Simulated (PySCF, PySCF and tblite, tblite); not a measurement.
# C₃H₆B₂OS: a path driven as rotation about a bond, and NMR exchange

Aim: the barrier and rate of rotation about a bond in C₃H₆B₂OS (`C#CBOBSC`), and what it does to NMR lines.

Computed with tblite 0.8.0 (tight binding) and PySCF 2.14.0 (DFT, with response routines of our own); each step states its level. Atoms count from 0 throughout.

## (1) The molecule as given

13 atoms, charge 0, multiplicity 1; geometry from: force field or distance geometry start.

Bonds of the start (Å): B2–H8 1.18, B2–O3 1.48, B4–H9 1.18, B4–S5 1.89, C0–C1 1.20, C0–H7 1.06, C1–B2 1.54, C6–H10 1.12, C6–H11 1.11, C6–H12 1.10, O3–B4 1.47, S5–C6 1.82.

## (2) GFN2-xTB relaxation, start minimum

Job settings and geometry (Å):

```
{"job": {"xc": "GFN2-xTB", "basis": "xTB", "kind": "relax"}, "charge": 0, "multiplicity": 1}
C     -3.283600    -0.620500     1.367700
C     -2.318900    -0.630400     0.655100
B     -1.057300    -0.659000    -0.228100
O     -0.727700     0.518500    -1.057200
B      0.242700     1.281800    -0.262400
S      2.089600     1.113200    -0.615100
C      2.396800    -0.034800     0.760400
H     -4.144900    -0.597700     1.990900
H     -0.462200    -1.668100    -0.368100
H     -0.137400     2.131200     0.466000
H      1.849500    -0.992100     0.594100
H      2.071800     0.412700     1.727300
H      3.477200    -0.254400     0.828800
```

Run with:

```
$ OMP_NUM_THREADS=1 python ens_run.py task.json out
```

This one command runs the whole study; its stages follow in the order run.

Standard output:

```text
step      E/eV     max force
  0    -523.01743    4.585
  1    -523.42967    3.079
  2    -523.07611    8.497
  3    -523.72241    1.252
  4    -523.76457    0.736
  5    -523.80909    0.545
  6    -523.82376    0.438
  7    -523.86202    0.506
  8    -523.89448    0.702
  9    -523.93652    0.749
 10    -523.96470    0.481
 11    -523.99399    0.451
 12    -524.02621    0.681
 13    -524.07099    0.795
 14    -524.10483    0.441
 15    -524.12253    0.431
 16    -524.13992    0.434
 17    -524.15452    0.732
 18    -524.17679    0.508
 19    -524.20926    0.561
 20    -524.25353    0.526
 21    -524.29600    0.686
 22    -524.36949    0.832
 23    -524.46443    0.993
 24    -524.56246    1.351
 25    -524.58679    1.131
 26    -524.71618    0.854
 27    -524.77072    0.681
 28    -524.82647    0.490
 29    -524.87089    0.612
 30    -524.91305    0.594
 31    -524.95632    0.370
 32    -524.97472    0.232
 33    -524.98108    0.190
 34    -524.98758    0.203
 35    -524.99739    0.255
 36    -525.00770    0.259
 37    -525.01665    0.272
 38    -525.02451    0.248
 39    -525.03282    0.293
 40    -525.04232    0.309
 41    -525.05096    0.261
 42    -525.05820    0.215
 43    -525.06266    0.175
 44    -525.06641    0.158
 45    -525.07061    0.197
 46    -525.07324    0.152
 47    -525.07486    0.116
 48    -525.07627    0.090
 49    -525.07783    0.134
 50    -525.07929    0.123
 51    -525.08020    0.075
 52    -525.08079    0.073
 53    -525.08143    0.084
 54    -525.08235    0.124
 55    -525.08354    0.113
 56    -525.08486    0.101
 57    -525.08624    0.114
 58    -525.08796    0.134
 59    -525.09045    0.194
 60    -525.09440    0.209
 61    -525.10000    0.206
 62    -525.10637    0.220
 63    -525.11162    0.182
 64    -525.11490    0.213
 65    -525.11661    0.405
 66    -525.11921    0.115
 67    -525.12216    0.256
 68    -525.12479    0.203
 69    -525.12726    0.196
 70    -525.12996    0.154
 71    -525.13556    0.176
 72    -525.13809    0.149
 73    -525.14122    0.274
 74    -525.14363    0.099
 75    -525.14571    0.159
 76    -525.14725    0.090
 77    -525.14790    0.062
 78    -525.14821    0.039
 79    -525.14844    0.043
 80    -525.14868    0.042
 81    -525.14898    0.053
 82    -525.14927    0.053
 83    -525.14952    0.046
 84    -525.14981    0.045
 85    -525.15024    0.074
 86    -525.15084    0.090
 87    -525.15141    0.074
 88    -525.15181    0.047
 89    -525.15207    0.041
 90    -525.15232    0.046
 91    -525.15259    0.047
 92    -525.15287    0.063
 93    -525.15318    0.053
 94    -525.15357    0.056
 95    -525.15408    0.063
 96    -525.15475    0.068
 97    -525.15553    0.100
 98    -525.15629    0.111
 99    -525.15693    0.083
100    -525.15742    0.083
101    -525.15785    0.072
102    -525.15833    0.069
103    -525.15887    0.063
104    -525.15925    0.050
105    -525.15938    0.040
106    -525.15948    0.040
107    -525.15958    0.032
108    -525.15972    0.028
109    -525.15985    0.027
110    -525.15994    0.023
111    -525.15998    0.017
112    -525.16000    0.031
113    -525.16003    0.012
114    -525.16005    0.013
115    -525.16008    0.019
116    -525.16016    0.028
117    -525.16028    0.039
118    -525.16046    0.041
119    -525.16067    0.036
120    -525.16092    0.041
121    -525.16124    0.048
122    -525.16174    0.059
123    -525.16243    0.066
124    -525.16232    0.099
125    -525.16308    0.048
126    -525.16324    0.038
127    -525.16337    0.025
128    -525.16347    0.023
129    -525.16356    0.025
130    -525.16361    0.022
131    -525.16365    0.022
132    -525.16371    0.019
133    -525.16378    0.022
134    -525.16387    0.029
135    -525.16399    0.029
136    -525.16413    0.034
137    -525.16431    0.045
138    -525.16453    0.045
139    -525.16478    0.044
140    -525.16511    0.052
141    -525.16555    0.054
142    -525.16593    0.116
143    -525.16649    0.054
144    -525.16688    0.043
145    -525.16722    0.049
146    -525.16736    0.042
147    -525.16762    0.054
148    -525.16786    0.027
149    -525.16808    0.051
150    -525.16832    0.040
151    -525.16851    0.041
152    -525.16871    0.034
153    -525.16889    0.035
154    -525.16903    0.030
155    -525.16905    0.059
156    -525.16917    0.027
157    -525.16921    0.016
158    -525.16925    0.009
159    -525.16927    0.009
160    -525.16927    0.008
161    -525.16928    0.005
162    -525.16928    0.005
163    -525.16929    0.005
164    -525.16929    0.004
165    -525.16929    0.004
166    -525.16929    0.004
167    -525.16930    0.003
168    -525.16930    0.002
```

Gain 2.152 eV; displacement 0.88 Å root mean square.

## (3) Relaxed scan, rotation

Job settings and geometry (Å):

```
{"job": {"xc": "GFN2-xTB", "basis": "xTB", "coordinate": [["t", [3, 4, 5, 6], 0.5], ["t", [9, 4, 5, 6], 0.5]], "kind": "drive"}, "charge": 0, "multiplicity": 1}
C     -2.707165    -0.778124     1.810617
C     -2.011819    -0.695459     0.832069
B     -1.106850    -0.590048    -0.394388
O     -0.380481     0.481969    -0.589869
B      0.410576     1.510958    -0.646252
S      2.015983     1.487884     0.189264
C      1.999896    -0.157475     0.985541
H     -3.322071    -0.860473     2.660519
H     -1.058486    -1.478285    -1.172362
H      0.134993     2.484857    -1.239506
H      1.974970    -0.930268     0.222907
H      1.133347    -0.240104     1.635215
H      2.912718    -0.234946     1.565721
```

Standard output:

```text
point  coordinate     E/eV
  0    103.000     -525.13741
  1    117.800     -525.07254
  2    132.600     -524.98105
  3    147.700     -524.87863
  4    163.100     -524.79771
  5    178.600     -524.76656
  6    194.000     -524.79045
  7    209.300     -524.86492
  8    224.400     -524.95271
  9    239.200     -525.02893
 10    253.900     -525.08667
 11    268.500     -525.10060
```

The highest point is number 5, 8.6 kcal/mol above the first.

## (4) Nudged elastic band, leg 1

The job, as its differences from that of step 3:

```diff
@@ -1,2 +1,2 @@
-{"job": {"xc": "GFN2-xTB", "basis": "xTB", "coordinate": [["t", [3, 4, 5, 6], 0.5], ["t", [9, 4, 5, 6], 0.5]], "kind": "drive"}, "charge": 0, "multiplicity": 1}
+{"job": {"xc": "GFN2-xTB", "basis": "xTB", "kind": "neb"}, "charge": 0, "multiplicity": 1}
 C     -2.707165    -0.778124     1.810617
```

Standard output:

```text
image   E - E0 / eV
  0       0.0000
  1       0.0481
  2       0.2252
  3       0.4027
  4       0.2688
  5       0.0984
  6       0.0584
```

The highest point is number 3, 9.3 kcal/mol above the first.

## (5) Saddle search, leg 1

Job settings and geometry (Å):

```
{"job": {"xc": "GFN2-xTB", "basis": "xTB", "kind": "saddle"}, "charge": 0, "multiplicity": 1}
C     -3.733132    -0.368248     1.095439
C     -2.721446    -0.554357     0.470996
B     -1.429772    -0.812486    -0.292350
O     -0.578349     0.162324    -0.516327
B      0.320014     1.072620    -0.605792
S      1.603049     1.217336     0.766097
C      2.805692     0.061096     0.015470
H     -4.619252    -0.211252     1.640319
H     -1.179716    -1.892489    -0.696865
H      0.404814     1.792704    -1.532308
H      3.117976     0.436472    -0.954893
H      2.357241    -0.923905    -0.080776
H      3.652881     0.020184     0.690990
```

Standard output:

```text
step      E/eV     max force
  0    -524.76664   0.0065
  1    -524.76753   0.0705
  2    -524.76741   0.0161
  3    -524.76760   0.0272
  4    -524.76762   0.0064
  5    -524.76763   0.0022
lowest wavenumbers (cm-1): -104.3 53.7 90.5 117.8 128.9 199.4
```

Point group C1; 1 imaginary mode, 104i cm⁻¹, carried by C6, S5, B4, H9. Steps downhill from it reached both ends.

At the saddle the angle B2–O3–B4 (175°) is nearly straight.

## (6) Shieldings, start: B3LYP/pcSseg-1 in methanol

Job settings and geometry (Å):

```
{"job": {"kind": "nmr", "xc": "B3LYP", "basis": "pcSseg-1", "solvent": "methanol", "pop": false}, "charge": 0, "multiplicity": 1}
C     -2.707165    -0.778124     1.810617
C     -2.011819    -0.695459     0.832069
B     -1.106850    -0.590048    -0.394388
O     -0.380481     0.481969    -0.589869
B      0.410576     1.510958    -0.646252
S      2.015983     1.487884     0.189264
C      1.999896    -0.157475     0.985541
H     -3.322071    -0.860473     2.660519
H     -1.058486    -1.478285    -1.172362
H      0.134993     2.484857    -1.239506
H      1.974970    -0.930268     0.222907
H      1.133347    -0.240104     1.635215
H      2.912718    -0.234946     1.565721
```

Standard output:

```text
coarse grid: 11864 points
cycle   1  E = -640.9282965631  dE =  8.370e-01  |g| = 7.138e-01  |ddm| = 3.267e+00
cycle   2  E = -640.7663338259  dE =  1.620e-01  |g| = 1.173e+00  |ddm| = 1.163e+00
cycle   3  E = -641.0194475272  dE = -2.531e-01  |g| = 1.689e-01  |ddm| = 7.408e-01
cycle   4  E = -641.0255265931  dE = -6.079e-03  |g| = 4.458e-02  |ddm| = 1.595e-01
cycle   5  E = -641.0258422661  dE = -3.157e-04  |g| = 2.891e-02  |ddm| = 4.976e-02
cycle   6  E = -641.0260490749  dE = -2.068e-04  |g| = 5.797e-03  |ddm| = 2.075e-02
cycle   7  E = -641.0260570416  dE = -7.967e-06  |g| = 1.274e-03  |ddm| = 5.240e-03
final grid: 111232 points
cycle   8  E = -641.0890387164  dE = -4.779e-05  |g| = 5.595e-03  |ddm| = 2.764e-02
cycle   9  E = -641.0890329352  dE =  5.781e-06  |g| = 7.576e-03  |ddm| = 9.348e-03
cycle  10  E = -641.0890464255  dE = -1.349e-05  |g| = 8.789e-04  |ddm| = 5.334e-03
cycle  11  E = -641.0890465593  dE = -1.338e-07  |g| = 3.319e-04  |ddm| = 7.389e-04
cycle  12  E = -641.0890465787  dE = -1.937e-08  |g| = 8.518e-05  |ddm| = 2.386e-04
cycle  13  E = -641.0890465801  dE = -1.448e-09  |g| = 4.555e-05  |ddm| = 9.593e-05
cycle  14  E = -641.0890465806  dE = -4.578e-10  |g| = 1.520e-05  |ddm| = 3.427e-05
converged SCF energy = -641.0890465806

GIAO shielding tensors (ppm)
atom      isotropic    diamagn.    paramagn.     s11        s22        s33       span
  0 C       77.328     259.917    -182.589     -1.200     16.622    216.560    217.760
  1 C       88.659     256.625    -167.966    -14.009     -8.561    288.546    302.555
  2 B       69.030     197.500    -128.470     33.762     64.116    109.211     75.448
  3 O       44.890     391.839    -346.949    -89.339     80.108    143.902    233.241
  4 B       59.564     195.852    -136.289     10.607     66.437    101.646     91.039
  5 S      520.281    1058.529    -538.248    314.804    576.648    669.391    354.587
  6 C      168.417     251.490     -83.074    159.501    162.081    183.669     24.168
  7 H       28.857      33.092      -4.235     24.621     24.915     37.035     12.413
  8 H       26.901      29.756      -2.855     24.662     26.898     29.144      4.481
  9 H       26.196      28.860      -2.664     24.019     24.442     30.128      6.109
 10 H       29.538      31.822      -2.284     25.279     27.030     36.304     11.025
 11 H       29.439      32.630      -3.191     24.291     27.786     36.240     11.949
 12 H       29.739      28.886       0.853     24.262     27.383     37.572     13.310
```

Wall time 12 s (1 thread of Arm Neoverse V2, shared host); peak memory 0.84 GiB.

In short: HOMO -7.10 eV, LUMO -1.67 eV; dipole 2.42 D.

[end of part 1 of 2]
